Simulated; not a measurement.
The first iterations of a band of a periodic cell of 21 atoms, Mg₄H₉O₈ (host MgH2O2, host structure C2/m, interstitial H), cell charge +1.

Method: DFT PBEsol, scalar-relativistic, plane waves, PAW. Settings: cutoff 420 eV, k mesh 2x2x2, gaussian smearing 0.02 eV, no spin polarisation.

| Property | Result |
| --- | --- |
| movable images | 7 |
| climbing image | yes |
| spring | 5.0 eV/Å² |
| optimiser | quadratic models (default) |
| start path | straight line |
| force threshold | 0.05 eV/Å |
| iteration limit | 54 |
| end points | relaxed |

Initial state:

```xyz
21
Lattice="-5.4473 0.0000 0.0000 0.0000 -6.2900 0.0000 0.0000 0.0000 4.7400" Properties=species:S:1:pos:R:3
Mg -2.794 -1.509 0.167
H -1.338 -1.892 2.635
H -4.989 -1.578 1.851
O -1.156 -1.721 3.579
O -4.691 -1.529 0.924
Mg -0.185 -0.184 -0.356
H -3.423 -0.088 2.770
H -1.606 0.165 1.914
O -3.713 -0.069 3.700
O -1.801 0.063 0.964
Mg -2.748 -4.716 -0.132
H -0.749 -4.508 2.695
H -4.203 -4.038 2.207
O -0.955 -4.776 3.609
O -4.458 -4.539 1.282
Mg -0.143 -3.173 -0.068
H -3.597 -2.536 2.966
H -2.127 -3.460 1.907
O -3.866 -3.345 3.443
O -1.922 -3.150 1.005
H 0.758 -5.436 1.610
```

Final state:

```xyz
21
Lattice="-5.4473 0.0000 0.0000 0.0000 -6.2900 0.0000 0.0000 0.0000 4.7400" Properties=species:S:1:pos:R:3
Mg -2.666 -1.623 0.220
H -1.013 -1.233 2.889
H -4.701 -1.983 2.031
O -0.936 -1.489 3.825
O -4.479 -1.501 1.210
Mg -0.103 -0.015 0.301
H -3.987 -0.405 2.639
H -2.297 0.194 2.018
O -3.857 0.165 3.458
O -1.927 0.065 1.126
Mg -2.625 -4.610 0.040
H -0.971 -4.919 2.732
H -4.363 -4.407 1.869
O -0.786 -4.763 3.679
O -4.493 -4.653 0.937
Mg 0.050 -3.096 -0.100
H -3.189 -2.936 2.805
H -1.439 -3.188 2.060
O -3.532 -3.054 3.711
O -1.692 -3.142 1.120
H 0.864 -5.431 -1.393
```

| iteration | highest image above the first end (eV) | largest band force component (eV/Å) |
| --- | --- | --- |
| 1 | 5.095 | 6.438 |
| 2 | 2.514 | 3.854 |
| 3 | 1.331 | 2.539 |
| 4 | 0.980 | 1.221 |

Does the band converge within its limit, and where does its top end?

The run converged. It ended after 13 iterations with the highest image 0.786 eV above the first end. By the program's own check the climbing image is of a kind that is not told: the force calls were inconclusive, a negative curvature could not be distinguished from the path's own, the only one lies far off the path, or fixed occupations may fill a level only in part (lowest curvatures found: -0.62 and 0.05 eV/Å²). Limits of this set-up: coarse k mesh, charged cell in a uniform background, uncorrected.

Time of the run: 4.4 min on 1 CPU thread of a shared host.
